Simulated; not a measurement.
This script for the program, Python API starts 3 runs on CH8AsNSi, SMILES CN([SiH3])[AsH2]. What input does the engine get in each?

`ch8asnsi.py`
```python
"""Removing and adding an electron on CH8AsNSi at fixed geometry."""

import dft as az


def single_point(molecule, charge=0, unpaired=0):
    calc = molecule.calculation().basis(gaussian="def2-SVPD").functional("PBE", dispersion="d3bj")
    if charge:
        calc = calc.charge(charge)
    if unpaired:
        calc = calc.spin("collinear", total=unpaired)
    report = calc.run().report
    if report["published_state_doubts"]:
        print("  doubts:", report["published_state_doubts"])
    return report["free_energy_ev"]

geometry_ang = [
    ("C", [-0.7641, 1.1674, -0.5354]),
    ("N", [-0.7174, -0.0032, 0.2635]),
    ("Si", [0.8877, -0.0883, 1.0081]),
    ("As", [-0.8987, -1.5061, -0.882]),
    ("H", [-1.8195, 1.2639, -1.0254]),
    ("H", [-0.6866, 2.1294, 0.0898]),
    ("H", [-0.0222, 1.2241, -1.353]),
    ("H", [1.0713, -1.3009, 1.816]),
    ("H", [1.1177, 1.0872, 1.947]),
    ("H", [1.9642, -0.078, 0.0067]),
    ("H", [0.4307, -1.4126, -1.5217]),
    ("H", [-0.486, -2.538, 0.2205]),
]
molecule = az.Crystal.molecule()
for symbol, xyz in geometry_ang:
    molecule = molecule.atom(symbol, xyz)

# delta-SCF style differences, no relaxation
parent = single_point(molecule, 0, 0)
cation = single_point(molecule, 1, 1)
print(f"E(N)   = {parent:.5f} eV")
print(f"E(N-1) = {cation:.5f} eV  (1 unpaired)")
print(f"vertical ionisation energy {cation - parent:.3f} eV")
anion = single_point(molecule, -1, 1)
print(f"E(N+1) = {anion:.5f} eV  (1 unpaired)")
print(f"vertical electron affinity {parent - anion:.3f} eV" + ("" if anion < parent else " (unbound in this basis)"))
print(f"fundamental gap IP - EA = {cation + anion - 2 * parent:.3f} eV")
```

Run 1:
```yaml
crystal:
  periodic: [false, false, false]
  atoms:
    - { symbol: C, position_ang: [-0.7641, 1.1674, -0.5354] }
    - { symbol: "N", position_ang: [-0.7174, -0.0032, 0.2635] }
    - { symbol: Si, position_ang: [0.8877, -0.0883, 1.0081] }
    - { symbol: As, position_ang: [-0.8987, -1.5061, -0.882] }
    - { symbol: H, position_ang: [-1.8195, 1.2639, -1.0254] }
    - { symbol: H, position_ang: [-0.6866, 2.1294, 0.0898] }
    - { symbol: H, position_ang: [-0.0222, 1.2241, -1.353] }
    - { symbol: H, position_ang: [1.0713, -1.3009, 1.816] }
    - { symbol: H, position_ang: [1.1177, 1.0872, 1.947] }
    - { symbol: H, position_ang: [1.9642, -0.078, 0.0067] }
    - { symbol: H, position_ang: [0.4307, -1.4126, -1.5217] }
    - { symbol: H, position_ang: [-0.486, -2.538, 0.2205] }
basis:
  gaussian:
    orbitals: def2-SVPD
hamiltonian:
  xc: pbe
  dispersion: d3bj
```

Run 2, against run 1:
```diff
+magnetization:
+  spin_polarized: true
+  initial_magnetization: 1.0
+total_charge: 1.0
```

Run 3, against run 1:
```diff
+magnetization:
+  spin_polarized: true
+  initial_magnetization: 1.0
+total_charge: -1.0
```

```console
$ python ch8asnsi.py
E(N)   = -71347.47198 eV
E(N-1) = -71338.63028 eV  (1 unpaired)
vertical ionisation energy 8.842 eV
E(N+1) = -71346.64254 eV  (1 unpaired)
vertical electron affinity -0.829 eV (unbound in this basis)
fundamental gap IP - EA = 9.671 eV
```

At this unrelaxed geometry removing an electron costs 8.84 eV and an added one is unbound in this basis (by 0.83 eV).

Reading the output:
- Total energies depend on the basis set; only differences at equal settings carry meaning.
- The geometry is a force-field or estimated start, not a minimum of this method, and the basis set is short of its limit. All parts are taken at fixed geometry, without zero-point energy. At an unrelaxed start these energies can be a whole eV from those at the minimum, and a small affinity can change sign.
- A negative electron affinity means that the anion is unbound here; its size hangs on the basis and tends to about zero as the basis grows, and so does its part in any gap built on it.
- Run time: 42 s on 1 thread of Intel(R) Xeon(R) Processor @ 2.30GHz (shared host), peak memory 0.44 GiB.
